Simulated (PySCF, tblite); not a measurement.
# C₅H₁₁GaOSi: geometry, infrared bands and NMR shifts

What infrared bands and NMR shifts should C₅H₁₁GaOSi (`C#C[C@@H]([CH2][GaH2])[SiH2]OC`) show?

The runs use tblite 0.8.0 and PySCF 2.14.0, with density-fitted response routines of our own; the level of theory stands in each step. All values are computed, except where a source is named. Atoms count from 0, in the outputs and in this text.

**1. Starting geometry**

19 atoms, charge 0, multiplicity 1; geometry from: force field or distance geometry start.

Bonds of the start (Å): C0–C1 1.22, C1–C2 1.47, C2–C3 1.51, C3–Ga4 1.96, C2–Si5 1.87, Si5–O6 1.71, O6–C7 1.39, C0–H8 1.06, C2–H9 1.10, C3–H10 1.12, C3–H11 1.13, Ga4–H12 1.65, Ga4–H13 1.60, Si5–H14 1.47, Si5–H15 1.48, C7–H16 1.13, C7–H17 1.09, C7–H18 1.13.

**2. Optimising the geometry with GFN2-xTB**

What the job is given:

```
{"job": {"kind": "relax", "xc": "GFN2-xTB", "basis": "xTB"}, "charge": 0, "multiplicity": 1}
C      1.735200     2.601300    -0.484200
C      1.199200     1.509300    -0.515800
C      0.566900     0.187300    -0.514300
C      1.286400    -0.678000     0.493700
Ga     3.112400    -0.682500    -0.215000
Si    -1.252100     0.347200    -0.133200
O     -1.807800    -0.874600     0.922800
C     -3.192800    -0.933100     0.816100
H      2.183200     3.563700    -0.445300
H      0.676400    -0.210900    -1.538300
H      0.614600    -1.545000     0.702400
H      1.360600    -0.060500     1.437700
H      4.506500    -0.533000     0.659000
H      3.322100    -1.764700    -1.369100
H     -2.089400     0.295500    -1.338300
H     -1.464200     1.681700     0.471900
H     -3.529100    -1.832000     0.216500
H     -3.562700    -0.006500     0.383300
H     -3.675300    -1.056000     1.831100
```

The run is started by

```
$ OMP_NUM_THREADS=1 python probes_run.py task.json out
```

One launch serves the whole session: the jobs run in the order shown.

Standard output:

```text
step      E/eV     max force
  0    -631.47489    2.123
  1    -631.67983    2.574
  2    -631.64846    4.281
  3    -631.83062    0.796
  4    -631.89028    0.751
  5    -632.00871    1.401
  6    -632.07436    0.880
  7    -632.12052    0.448
  8    -632.14097    0.360
  9    -632.15635    0.339
 10    -632.16877    0.298
 11    -632.18382    0.314
 12    -632.20074    0.350
 13    -632.21894    0.379
 14    -632.23564    0.311
 15    -632.25045    0.375
 16    -632.26493    0.314
 17    -632.27683    0.245
 18    -632.28448    0.202
 19    -632.29019    0.164
 20    -632.29598    0.175
 21    -632.30168    0.189
 22    -632.30638    0.162
 23    -632.31020    0.176
 24    -632.31437    0.199
 25    -632.31984    0.232
 26    -632.32593    0.237
 27    -632.33160    0.179
 28    -632.33689    0.188
 29    -632.34242    0.241
 30    -632.34793    0.276
 31    -632.35358    0.230
 32    -632.36061    0.276
 33    -632.37028    0.365
 34    -632.38251    0.356
 35    -632.39384    0.333
 36    -632.40103    0.202
 37    -632.40530    0.183
 38    -632.40924    0.192
 39    -632.41355    0.162
 40    -632.41834    0.146
 41    -632.42028    0.131
 42    -632.42333    0.149
 43    -632.42609    0.144
 44    -632.42899    0.149
 45    -632.43112    0.095
 46    -632.43286    0.102
 47    -632.43442    0.145
 48    -632.43621    0.107
 49    -632.43842    0.134
 50    -632.44072    0.100
 51    -632.44301    0.119
 52    -632.44540    0.183
 53    -632.44804    0.167
 54    -632.45086    0.175
 55    -632.45375    0.109
 56    -632.45603    0.097
 57    -632.45777    0.213
 58    -632.45923    0.139
 59    -632.46068    0.098
 60    -632.46192    0.079
 61    -632.46262    0.061
 62    -632.46316    0.059
 63    -632.46363    0.060
 64    -632.46424    0.060
 65    -632.46508    0.076
 66    -632.46619    0.077
 67    -632.46745    0.081
 68    -632.46878    0.101
 69    -632.47024    0.122
 70    -632.47175    0.128
 71    -632.47308    0.135
 72    -632.47412    0.091
 73    -632.47514    0.092
 74    -632.47640    0.129
 75    -632.47791    0.133
 76    -632.47930    0.070
 77    -632.48009    0.067
 78    -632.48082    0.081
 79    -632.48171    0.094
 80    -632.48262    0.086
 81    -632.48333    0.054
 82    -632.48387    0.054
 83    -632.48453    0.067
 84    -632.48563    0.104
 85    -632.48722    0.125
 86    -632.48878    0.092
 87    -632.48977    0.078
 88    -632.49028    0.054
 89    -632.49069    0.049
 90    -632.49127    0.049
 91    -632.49164    0.061
 92    -632.49188    0.053
 93    -632.49205    0.031
 94    -632.49228    0.026
 95    -632.49253    0.043
 96    -632.49274    0.065
 97    -632.49293    0.071
 98    -632.49317    0.061
 99    -632.49357    0.049
100    -632.49423    0.071
101    -632.49501    0.081
102    -632.49574    0.073
103    -632.49650    0.059
104    -632.49743    0.052
105    -632.49881    0.068
106    -632.50050    0.078
107    -632.50127    0.068
108    -632.50174    0.086
109    -632.50243    0.049
110    -632.50272    0.035
111    -632.50299    0.034
112    -632.50316    0.027
113    -632.50332    0.027
114    -632.50349    0.029
115    -632.50373    0.031
116    -632.50394    0.029
117    -632.50412    0.027
118    -632.50430    0.028
119    -632.50446    0.029
120    -632.50459    0.024
121    -632.50470    0.027
122    -632.50480    0.025
123    -632.50493    0.040
124    -632.50511    0.046
125    -632.50529    0.031
126    -632.50542    0.032
127    -632.50551    0.031
128    -632.50564    0.035
129    -632.50582    0.049
130    -632.50605    0.053
131    -632.50630    0.047
132    -632.50655    0.054
133    -632.50682    0.040
134    -632.50712    0.045
135    -632.50746    0.038
136    -632.50771    0.032
137    -632.50788    0.045
138    -632.50807    0.047
139    -632.50838    0.051
140    -632.50864    0.031
141    -632.50882    0.023
142    -632.50893    0.035
143    -632.50903    0.039
144    -632.50910    0.025
145    -632.50915    0.018
146    -632.50922    0.024
147    -632.50929    0.042
148    -632.50938    0.047
149    -632.50944    0.029
150    -632.50950    0.021
151    -632.50955    0.026
152    -632.50963    0.042
153    -632.50974    0.049
154    -632.50987    0.040
155    -632.51003    0.028
156    -632.51020    0.028
157    -632.51036    0.040
158    -632.51049    0.035
159    -632.51063    0.025
160    -632.51077    0.024
161    -632.51084    0.020
162    -632.51092    0.016
163    -632.51097    0.020
164    -632.51107    0.026
165    -632.51118    0.029
166    -632.51129    0.026
167    -632.51137    0.027
168    -632.51144    0.021
169    -632.51149    0.016
170    -632.51153    0.013
171    -632.51157    0.010
172    -632.51159    0.011
173    -632.51162    0.013
174    -632.51164    0.013
175    -632.51165    0.011
176    -632.51167    0.009
```

The steps of the relaxation: (not every step is listed) (the energy doesn't fall at every step)

| step | energy from step 0 (eV) | largest force (eV/Å) |
| --- | --- | --- |
| 0 | 0.0000 | 2.1228 |
| 1 | -0.2049 | 2.5742 |
| 2 | -0.1736 | 4.2808 |
| 3 | -0.3557 | 0.7964 |
| 4 | -0.4154 | 0.7514 |
| 5 | -0.5338 | 1.4010 |
| 6 | -0.5995 | 0.8795 |
| 7 | -0.6456 | 0.4480 |
| 8 | -0.6661 | 0.3602 |
| 24 | -0.8395 | 0.1993 |
| 40 | -0.9434 | 0.1456 |
| 56 | -0.9811 | 0.0974 |
| 72 | -0.9992 | 0.0905 |
| 88 | -1.0154 | 0.0540 |
| 104 | -1.0225 | 0.0521 |
| 120 | -1.0297 | 0.0237 |
| 136 | -1.0328 | 0.0319 |
| 152 | -1.0347 | 0.0422 |
| 168 | -1.0366 | 0.0214 |
| 171 | -1.0367 | 0.0103 |
| 172 | -1.0367 | 0.0112 |
| 173 | -1.0367 | 0.0127 |
| 174 | -1.0368 | 0.0128 |
| 175 | -1.0368 | 0.0112 |
| 176 | -1.0368 | 0.0093 |

Distances of close pairs at the start and the end, largest changes first:

| bond | before (Å) | after (Å) | change (Å) |
| --- | --- | --- | --- |
| Si5–O6 | 1.708 | 1.617 | -0.091 |
| Ga4–H12 | 1.652 | 1.573 | -0.079 |
| C3–Ga4 | 1.959 | 2.035 | +0.076 |
| C2–C3 | 1.511 | 1.553 | +0.042 |
| C7–H16 | 1.132 | 1.090 | -0.042 |
| C7–H18 | 1.131 | 1.092 | -0.039 |
| C2–Si5 | 1.865 | 1.901 | +0.035 |
| C3–H11 | 1.130 | 1.098 | -0.033 |

The end geometry stands in the next job.

**3. Harmonic vibrations with GFN2-xTB**

What the job is given:

```
{"job": {"kind": "ir", "xc": "GFN2-xTB", "basis": "xTB"}, "charge": 0, "multiplicity": 1}
C      2.137336     2.016500    -0.887396
C      1.253436     1.198258    -0.759575
C      0.455595     0.048583    -0.428481
C      1.246090    -0.694814     0.681925
Ga     3.107695    -0.351083    -0.064682
Si    -1.294127     0.580685     0.088530
O     -2.059316    -0.835843     0.239053
C     -3.382991    -1.052826     0.627335
H      2.693559     2.893689    -1.074446
H      0.400620    -0.590053    -1.318522
H      0.855769    -1.710145     0.797733
H      1.099421    -0.185350     1.643098
H      4.343332     0.232002     0.714374
H      3.481992    -0.935258    -1.476495
H     -1.903557     1.425824    -0.945120
H     -1.243552     1.321125     1.354005
H     -3.591859    -2.118819     0.538194
H     -4.070943    -0.494155    -0.010311
H     -3.538302    -0.739070     1.661587
```

Standard output:

```text
mode    cm-1     km/mol
  1      34.1      0.02
  2      51.0      1.10
  3      68.9      0.54
  4      87.1      2.05
  5     103.8     16.34
  6     119.0      4.25
  7     141.2      1.21
  8     186.6      2.57
  9     204.4      0.31
 10     271.7      4.19
 11     284.3     11.84
 12     334.8     50.02
 13     371.4      7.43
 14     448.4     14.58
 15     472.2    222.62
 16     533.6    140.37
 17     557.5     67.36
 18     602.9     36.66
 19     615.3     12.96
 20     629.8     56.06
 21     667.5     68.43
 22     714.0    606.75
 23     736.6     20.59
 24     758.5    141.93
 25     791.9    158.82
 26     814.2    214.07
 27     953.3     26.42
 28    1027.5     28.12
 29    1061.9     76.05
 30    1113.9     22.44
 31    1131.8      3.53
 32    1134.1     76.92
 33    1160.1    206.06
 34    1180.3     13.35
 35    1240.9      6.11
 36    1417.7      0.05
 37    1444.9      0.16
 38    1478.5      6.49
 39    1487.1      2.68
 40    1580.5    270.24
 41    1623.5    743.40
 42    2176.4    101.15
 43    2212.3    427.06
 44    2249.7    139.39
 45    2888.2     58.32
 46    2888.6     17.10
 47    2936.3     30.78
 48    2960.0     34.36
 49    2972.8     45.54
 50    3000.7     20.21
 51    3313.3     20.03
```

Which atoms move in the most intense modes:

| cm⁻¹ | km/mol | atoms |
| --- | --- | --- |
| 472 | 222.6 | H13 52 %, H12 40 % |
| 714 | 606.8 | H13 47 %, H12 45 % |
| 792 | 158.8 | Si5 42 %, O6 22 %, C7 19 % |
| 814 | 214.1 | H15 47 %, H14 45 % |
| 1160 | 206.1 | O6 45 %, C7 25 %, H16 17 % |
| 1580 | 270.2 | H12 52 %, H13 47 % |
| 1624 | 743.4 | H13 52 %, H12 47 % |
| 2212 | 427.1 | H14 55 %, H15 41 % |

**4. Nuclear shieldings: PBE0/pcSseg-1**

Settings changed since step 3:

```diff
@@ -1,2 +1,2 @@
-{"job": {"kind": "ir", "xc": "GFN2-xTB", "basis": "xTB"}, "charge": 0, "multiplicity": 1}
+{"job": {"kind": "nmr", "xc": "PBE0", "basis": "pcSseg-1"}, "charge": 0, "multiplicity": 1}
 C      2.137336     2.016500    -0.887396
```

Level: GIAO PBE0/pcSseg-1 NMR shielding, non-relativistic, gas phase.

Standard output:

```text
coarse grid: 72104 points
cycle   1  E = -2485.5488353633  dE =  3.451e-01  |g| = 1.158e+00  |ddm| = 4.067e+00
cycle   2  E = -2485.3817462803  dE =  1.671e-01  |g| = 1.510e+00  |ddm| = 1.880e+00
cycle   3  E = -2485.6956134512  dE = -3.139e-01  |g| = 1.974e-01  |ddm| = 1.358e+00
cycle   4  E = -2485.7020017952  dE = -6.388e-03  |g| = 7.785e-02  |ddm| = 2.099e-01
cycle   5  E = -2485.7027337988  dE = -7.320e-04  |g| = 1.714e-02  |ddm| = 5.667e-02
cycle   6  E = -2485.7027747253  dE = -4.093e-05  |g| = 1.078e-02  |ddm| = 1.976e-02
cycle   7  E = -2485.7028022884  dE = -2.756e-05  |g| = 1.517e-03  |ddm| = 8.734e-03
cycle   8  E = -2485.7028028533  dE = -5.650e-07  |g| = 4.087e-04  |ddm| = 2.191e-03
final grid: 151560 points
cycle   9  E = -2485.7028924544  dE = -3.803e-08  |g| = 5.174e-04  |ddm| = 3.260e-03
cycle  10  E = -2485.7028923829  dE =  7.154e-08  |g| = 7.329e-04  |ddm| = 1.469e-03
cycle  11  E = -2485.7028925235  dE = -1.407e-07  |g| = 1.540e-04  |ddm| = 8.255e-04
cycle  12  E = -2485.7028925295  dE = -5.973e-09  |g| = 1.947e-05  |ddm| = 1.373e-04
cycle  13  E = -2485.7028925296  dE = -9.140e-11  |g| = 5.647e-06  |ddm| = 1.971e-05
converged SCF energy = -2485.7028925296

GIAO shielding tensors (ppm)
atom      isotropic    diamagn.    paramagn.     s11        s22        s33       span
  0 C      109.524     262.452    -152.928     35.355     48.853    244.364    209.009
  1 C       86.504     264.177    -177.673    -31.315     -2.422    293.248    324.562
  2 C      171.895     252.318     -80.423    159.577    170.983    185.125     25.548
  3 C      172.410     249.128     -76.718    154.016    176.140    187.073     33.057
  4 Ga    1334.021    2636.052   -1302.031   1261.097   1313.283   1427.683    166.586
  5 Si     366.542     881.139    -514.597    328.718    346.523    424.386     95.669
  6 O      340.032     401.973     -61.941    297.197    354.574    368.325     71.128
  7 C      132.689     238.438    -105.749    104.940    107.017    186.109     81.169
  8 H       29.698      33.682      -3.983     23.982     25.070     40.043     16.061
  9 H       29.097      32.107      -3.010     25.709     27.920     33.661      7.952
 10 H       30.438      30.798      -0.360     25.640     28.227     37.447     11.807
 11 H       30.330      31.181      -0.851     26.463     29.340     35.188      8.725
 12 H       25.797      27.620      -1.823     19.741     21.634     36.016     16.275
 13 H       25.828      27.838      -2.010     20.278     22.128     35.077     14.800
 14 H       26.750      30.114      -3.364     23.411     25.493     31.348      7.937
 15 H       27.038      30.797      -3.758     23.810     26.265     31.041      7.231
 16 H       27.669      26.629       1.040     23.155     25.399     34.455     11.300
 17 H       28.003      26.278       1.725     23.774     25.478     34.757     10.983
 18 H       27.968      26.815       1.153     23.649     25.658     34.597     10.947
```

Run time: 56 s. Hardware: 1 thread of Arm Neoverse V1, shared host; peak memory 1.1 GiB.

Shifts follow as δ = σ(reference) − σ, with reference shieldings (ppm) from runs at the same level and on the same kind of geometry: 1H TMS 31.72, 13C TMS 186.9, 29Si TMS 349.2, 17O H2O 336.1. The references are single molecules in the gas phase, so shifts against H2O, NH3, PH3, H3PO4 or CFCl3 are not on the usual liquid scales and can be off by tens of ppm. Atoms listed in one row are averaged.

| atoms | environment | σ (ppm) | δ (ppm) |
| --- | --- | --- | --- |
| C1 | alkyne carbon | 86.5 | 100.4 |
| C0 | terminal alkyne carbon | 109.5 | 77.4 |
| C7 | methyl carbon bonded to O | 132.7 | 54.2 |
| C2 | propargylic sp3 CH bonded to Si | 171.9 | 15.0 |
| C3 | sp3 CH2 bonded to Ga | 172.4 | 14.5 |
| H12, H13 | hydrogen on a Ga bonded to C | 25.81 | 5.90 |
| H14 | hydrogen on a silicon bonded to C, O | 26.75 | 4.97 |
| H15 | hydrogen on a silicon bonded to C, O | 27.04 | 4.68 |
| H16, H17, H18 | hydrogen on a methyl carbon bonded to O | 27.88 | 3.84 |
| H9 | hydrogen on a propargylic sp3 CH bonded to Si | 29.10 | 2.62 |
| H8 | hydrogen on a terminal alkyne carbon | 29.70 | 2.02 |
| H11 | hydrogen on an sp3 CH2 bonded to Ga | 30.33 | 1.39 |
| H10 | hydrogen on an sp3 CH2 bonded to Ga | 30.44 | 1.28 |
| Ga4 | Ga bonded to C, 2 H | 1334 | – |
| Si5 | silicon bonded to C, O, 2 H | 366.5 | -17.4 |
| O6 | oxygen bonded to C, Si | 340.0 | -4.0 |

The run also stored atomic charges by several schemes (e):

| atoms | Mulliken | IAO | Hirshfeld | ESP fit |
| --- | --- | --- | --- | --- |
| C0 | -0.26 | -0.24 | -0.08 | -0.39 |
| C1 | 0.10 | 0.01 | 0.00 | 0.00 |
| C2 | -0.52 | -0.39 | -0.10 | -0.10 |
| C3 | -0.51 | -0.53 | -0.18 | -0.57 |
| Ga4 | 0.51 | 0.48 | 0.34 | 0.67 |
| Si5 | 0.90 | 1.03 | 0.40 | 0.64 |
| O6 | -0.64 | -0.64 | -0.22 | -0.34 |
| C7 | 0.00 | -0.20 | -0.03 | -0.23 |

Mayer bond orders: C0–C1 2.51, C1–C2 1.01, C2–C3 0.97, C3–Ga4 0.79, C2–Si5 0.81, Si5–O6 1.00, O6–C7 0.90.

**5. Summary of results**

| quantity | value |
| --- | --- |
| strongest single infrared mode (GFN2-xTB) | 1624 cm⁻¹, 743 km/mol |
| zero-point energy (GFN2-xTB) | 81.8 kcal/mol |
| 13C shifts against TMS (PBE0/pcSseg-1) | 100.4, 77.4, 54.2, 15.0, 14.5 ppm |
| 1H shifts against TMS (PBE0/pcSseg-1, means over atoms taken as alike) | 5.90, 4.97, 4.68, 3.84, 2.62, 2.02, 1.39, 1.28 ppm |
| 29Si shifts against TMS (PBE0/pcSseg-1) | -17.4 ppm |
| 17O shifts against H2O (PBE0/pcSseg-1) | -4.0 ppm |
| shieldings of Ga (PBE0/pcSseg-1) | Ga4 1334.0 ppm |

**Reading.** Over 176 steps the energy fell by 1.037 eV; of the close pairs, Si5–O6 changed most, 1.708 to 1.617 Å. All 51 modes are real, so the xTB geometry is a minimum. The strongest single mode, at 1624 cm⁻¹, moves mainly H13 and H12. Unscaled tight-binding wavenumbers are off by several per cent, some by more. Its intensities can rank the bands wrongly. At PBE0/pcSseg-1: The widest tensor belongs to C1: span 325 ppm, with a paramagnetic part of -178 ppm. Spin-orbit coupling is left out, which matters for shieldings and couplings at and beside the heavy atoms.
